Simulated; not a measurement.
# LiHPd: the cost of one run

Program: an electronic-structure code. Level of theory: DFT PBE, scalar-relativistic, plane waves, PAW. These are calculated values, not measurements.

### 1 The system as given

Symmetry: P4/mmm, No. 123, tetragonal system. The conventional cell has a = 2.779 Å, b = 2.779 Å, c = 3.904 Å, α = 90.00°, β = 90.00°, γ = 90.00°. Li (site symmetry 4/mmm) has 2 H at 1.95 Å as nearest neighbours. Around H (site symmetry 4/mmm) lie 2 Li at 1.95 Å and 4 Pd at 1.97 Å. Pd (site symmetry 4/mmm) is surrounded by 4 H at 1.97 Å.

Coordinates:

```cif
data_structure
_symmetry_space_group_name_H-M 'P4/mmm'
_symmetry_Int_Tables_number 123
_cell_length_a 2.7795
_cell_length_b 2.7795
_cell_length_c 3.9043
_cell_angle_alpha 90.000
_cell_angle_beta 90.000
_cell_angle_gamma 90.000
_cell_volume 30.16
loop_
_atom_site_label
_atom_site_type_symbol
_atom_site_symmetry_multiplicity
_atom_site_Wyckoff_symbol
_atom_site_fract_x
_atom_site_fract_y
_atom_site_fract_z
_atom_site_occupancy
Li1 Li 1 b 0.00000 0.00000 0.50000 1
H1 H 1 a 0.00000 0.00000 0.00000 1
Pd1 Pd 1 c 0.50000 0.50000 0.00000 1
```

The structure comes from the Materials Project (structure only).

### 2 A distortion of lower symmetry

What differs from the listed cell: strain xx, yy, zz, yz, xz, xy = -0.5, -3.7, -0.9, +0.0, +0.0, +0.0 %; atoms moved by 0.03 Å root mean square, at most 0.04 Å.

input.yaml reads:

```yaml
crystal:
  lattice:
    - [2.7645409638, 0.0, 0.0]
    - [0.0, 2.6762095121, 0.0]
    - [0.0, 0.0, 3.8694498932]
  atoms:
    - { symbol: Li, position: [0.488140198, 0.5, 0.5] }
    - { symbol: H, position: [0.4976078663, 0.5, 0.0] }
    - { symbol: Pd, position: [0.0142519357, 0.0, 0.0] }
basis:
  ecutwfc: 420
kpoints:
  mp_grid: { grid: [14, 14, 10] }
hamiltonian:
  xc: pbe
scf:
  occupations: { method: gaussian, width: 0.1 }
output:
  forces: true
  stress: true
  eigenvalues: true
  populations: true
```

Run with:

```console
> dft run input.yaml --threads 1 --pin off --max-ram 1331MiB --backend cpu --events-out ev --progress --plain --runs-dir out
```

What time and memory should one allow on 1 thread of an x86-64 CPU, shared host?

About 32 s, with a peak of 0.47 GiB.
